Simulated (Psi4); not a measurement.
# AlF3 (SMILES [F][Al]([F])[F]) at wB97X/6-311+G(d,p)

Aim: the vertical ionisation energy of AlF3 at wB97X/6-311+G**, from 2 runs. Input form: a Python script.

The calculation is run with Psi4 1.11.

1 further run of the same task is left out (set aside as unsound or not needed).

## 1. Starting point

AlF3: 4 atoms, total charge 0, spin state singlet. SMILES: `[F][Al]([F])[F]`. The shape comes from GFN2-xTB, which is rough for such elements, and wasn't checked as a minimum.

Bond lengths: Al1–F2 1.631 Å, Al1–F3 1.631 Å, Al1–F4 1.631 Å. Angles: F2–Al1–F3 120.0°, F2–Al1–F4 120.0°, F3–Al1–F4 120.0°.

## 2. Energy and gradient at wB97X/6-311+G(d,p)

The input, alf3.py:

```python
import psi4

psi4.set_memory(1600000000)
psi4.set_num_threads(1)
psi4.core.set_output_file('run.log', False)

geom = psi4.geometry("""
0 1
Al    -0.000200    -0.000290    -0.001260
F      1.630840    -0.027090     0.013490
F     -0.791540     1.425990    -0.016640
F     -0.839100    -1.398610     0.004400
symmetry c1
""")

options = {'basis': '6-311+G**', 'puream': True, 'e_convergence': 1e-09, 'd_convergence': 1e-08, 'scf_type': 'pk', 'dft_radial_points': 99, 'dft_spherical_points': 590}
psi4.set_options(options)

e_tot, wfn = psi4.gradient("wb97x", molecule=geom, return_wfn=True)
psi4.oeprop(wfn, "WIBERG_LOWDIN_INDICES", "MAYER_INDICES", "QUADRUPOLE", title="WB97X")
print('gradient / Eh bohr^-1')
print(e_tot.np.round(6))
print(f'energy = {wfn.energy():.10f} Eh')
```

The run is started by

```console
$ python alf3.py
```

run.log:

```text
[...]
  Running in c1 symmetry.
[...]
  Nuclear repulsion =  159.395255335653616
[...]
  Multiplicity = 1
[...]
  Nalpha       = 20
  Nbeta        = 20
[...]
    Number of basis functions: 96
[...]
   @RKS iter   1:  -542.00991763361287   -9.56618e-01   8.54840e-03 DIIS/ADIIS
[...]
   @RKS iter  10:  -542.20929192444544   -9.20863e-12   4.84038e-09 DIIS
[...]
    Orbital Energies [Eh]
    ---------------------
    Doubly Occupied:
       1A    -56.122252     2A    -24.736606     3A    -24.736489
       4A    -24.736465     5A     -4.324567     6A     -2.878275
       7A     -2.873147     8A     -2.873140     9A     -1.317619
      10A     -1.304759    11A     -1.304619    12A     -0.636232
      13A     -0.593066    14A     -0.593003    15A     -0.572833
      16A     -0.559071    17A     -0.559015    18A     -0.550868
      19A     -0.550738    20A     -0.530599
[...]
  @RKS Final Energy:  -542.20929192444544
   => Energetics <=
    Nuclear Repulsion Energy =            159.3952553356536157
    One-Electron Energy =               -1073.4266036601452470
    Two-Electron Energy =                 408.9089289083566996
    DFT Exchange-Correlation Energy =     -37.0868725083104707
    Empirical Dispersion Energy =           0.0000000000000000
    VV10 Nonlocal Energy =                  0.0000000000000000
    Total Energy =                       -542.2092919244454379
[...]
  -Total Gradient:
     Atom            X                  Y                   Z
    ------   -----------------  -----------------  -----------------
       1       -0.000261598286    -0.000295245403    -0.000146748581
       2       -0.015309500989     0.000280570837    -0.000076438886
       3        0.007491956096    -0.013444057579     0.000207799988
       4        0.008091687027     0.013459392333     0.000009258414
[...]
 Multipole Moments:
 ------------------------------------------------------------------------------------
     Multipole            Electronic (a.u.)      Nuclear  (a.u.)        Total (a.u.)
 ------------------------------------------------------------------------------------
 L = 1.  Multiply by 2.5417464519 to convert [e a0] to [Debye]
 Dipole X            :         -0.0010230           -0.0000746           -0.0010977
 Dipole Y            :         -0.0014106           -0.0001082           -0.0015188
 Dipole Z            :         -0.0050421           -0.0004692           -0.0055113
 Magnitude           :                                                    0.0058212
 L = 2.  Multiply by 1.3450342976 to convert [e a0^2] to [Debye ang]
 Quadrupole XX       :       -151.7068430          128.2454082          -23.4614349
 Quadrupole XY       :         -0.0219135            0.0214098           -0.0005037
[...]
```

The script printed:

```text
gradient / Eh bohr^-1
[[-2.6200e-04 -2.9500e-04 -1.4700e-04]
 [-1.5310e-02  2.8100e-04 -7.6000e-05]
 [ 7.4920e-03 -1.3444e-02  2.0800e-04]
 [ 8.0920e-03  1.3459e-02  9.0000e-06]]
energy = -542.2092919244 Eh
```

Wall time 20 s (1 thread of Intel Xeon Platinum 8259CL at 2.50GHz (Skylake/Cascade Lake), shared host); peak memory 0.9 GiB.

## 3. The doublet cation at the same level

The input, alf3.py:

```python
import psi4

psi4.set_memory(1600000000)
psi4.set_num_threads(1)
psi4.core.set_output_file('alf3.out', False)

molecule = psi4.geometry("""
1 2
Al    -0.000200    -0.000290    -0.001260
F      1.630840    -0.027090     0.013490
F     -0.791540     1.425990    -0.016640
F     -0.839100    -1.398610     0.004400
units angstrom
symmetry c1
no_reorient
no_com
""")

options = {'basis': '6-311+G**', 'reference': 'uks', 'puream': True, 'e_convergence': 1e-09, 'd_convergence': 1e-08, 'scf_type': 'pk', 'dft_radial_points': 99, 'dft_spherical_points': 590, 'maxiter': 200}
psi4.set_options(options)

e_tot = psi4.gradient('wb97x', molecule=molecule)
print('gradient / Eh bohr^-1')
print(e_tot.np.round(6))
```

The run is started by

```console
$ python alf3.py
```

alf3.out:

```text
[...]
  Running in c1 symmetry.
[...]
  Nuclear repulsion =  159.395255335653587
[...]
  Multiplicity = 2
[...]
  Nalpha       = 20
  Nbeta        = 19
[...]
    Number of basis functions: 96
[...]
   @UKS iter   1:  -541.58516841980781   -5.31869e-01   4.96471e-03 DIIS/ADIIS
[...]
   @UKS iter  15:  -541.65752592451167   -6.48015e-12   6.71915e-09 DIIS
[...]
   @S^2 Observed:                7.599663655E-01
[...]
    Orbital Energies [Eh]
    ---------------------
    Alpha Occupied:
       1A    -56.419820     2A    -25.073786     3A    -25.073686
       4A    -25.073165     5A     -4.620304     6A     -3.172779
       7A     -3.169486     8A     -3.169483     9A     -1.641078
      10A     -1.629345    11A     -1.629043    12A     -0.939526
      13A     -0.909925    14A     -0.909773    15A     -0.885633
      16A     -0.885583    17A     -0.875225    18A     -0.872466
      19A     -0.858343    20A     -0.858077
    Alpha Virtual:
      21A     -0.227097    22A     -0.169288    23A     -0.079460
      24A     -0.079449    25A     -0.050409    26A     -0.049136
[...]
  @UKS Final Energy:  -541.65752592451167
   => Energetics <=
    Nuclear Repulsion Energy =            159.3952553356535873
    One-Electron Energy =               -1061.1051659377674241
    Two-Electron Energy =                 396.8982663758668537
    DFT Exchange-Correlation Energy =     -36.8458816982647122
    Empirical Dispersion Energy =           0.0000000000000000
    VV10 Nonlocal Energy =                  0.0000000000000000
    Total Energy =                       -541.6575259245116740
[...]
 Multipole Moments:
 ------------------------------------------------------------------------------------
     Multipole            Electronic (a.u.)      Nuclear  (a.u.)        Total (a.u.)
 ------------------------------------------------------------------------------------
 L = 1.  Multiply by 2.5417464519 to convert [e a0] to [Debye]
 Dipole X            :          0.0032815           -0.0015118            0.0017697
 Dipole Y            :          0.0040922           -0.0021921            0.0019001
 Dipole Z            :          0.0043512           -0.0096943           -0.0053431
 Magnitude           :                                                    0.0059406
[...]
  -Total Gradient:
     Atom            X                  Y                   Z
    ------   -----------------  -----------------  -----------------
       1       -0.000053435426    -0.000038453443    -0.000006430404
       2       -0.023700262100     0.000359294099    -0.000190333579
       3        0.011486692162    -0.020779038048     0.000247903378
       4        0.012284085084     0.020461032426    -0.000057465533
[...]
```

Standard output:

```text
gradient / Eh bohr^-1
[[-5.3000e-05 -3.8000e-05 -6.0000e-06]
 [-2.3700e-02  3.5900e-04 -1.9000e-04]
 [ 1.1487e-02 -2.0779e-02  2.4800e-04]
 [ 1.2284e-02  2.0461e-02 -5.7000e-05]]
```

Wall time 31 s (1 thread of Intel Xeon Platinum 8259CL at 2.50GHz (Skylake/Cascade Lake), shared host); peak memory 0.9 GiB.

## 4. Results

Level: wB97X/6-311+G**.

| quantity | value |
| --- | --- |
| singlet AlF3: total energy | -542.20929 Eh |
| singlet AlF3: dipole moment | 0.01 D |
| singlet AlF3: HOMO energy | -14.44 eV |
| singlet AlF3: LUMO energy | 0.19 eV |
| singlet AlF3: HOMO–LUMO gap | 14.63 eV |
| singlet AlF3: largest force on an atom | 0.808 eV/Å |
| doublet cation: total energy | -541.65753 Eh |
| doublet cation: HOMO energy (highest over α and β) | -21.57 eV |
| doublet cation: LUMO energy (lowest over α and β) | -15.62 eV |
| doublet cation: ⟨S²⟩ | 0.760 |
| doublet cation: largest force on an atom | 1.227 eV/Å |
| vertical ionisation energy (to the doublet cation) | 15.014 eV |

**Reading.** Removing an electron at fixed nuclei costs 15.01 eV (346 kcal/mol). The largest force (singlet AlF3) is 0.81 eV/Å: the shape isn't a stationary point for this species at this level. The negative HOMO energy of the first species, 14.44 eV, lies 0.58 eV below that difference.
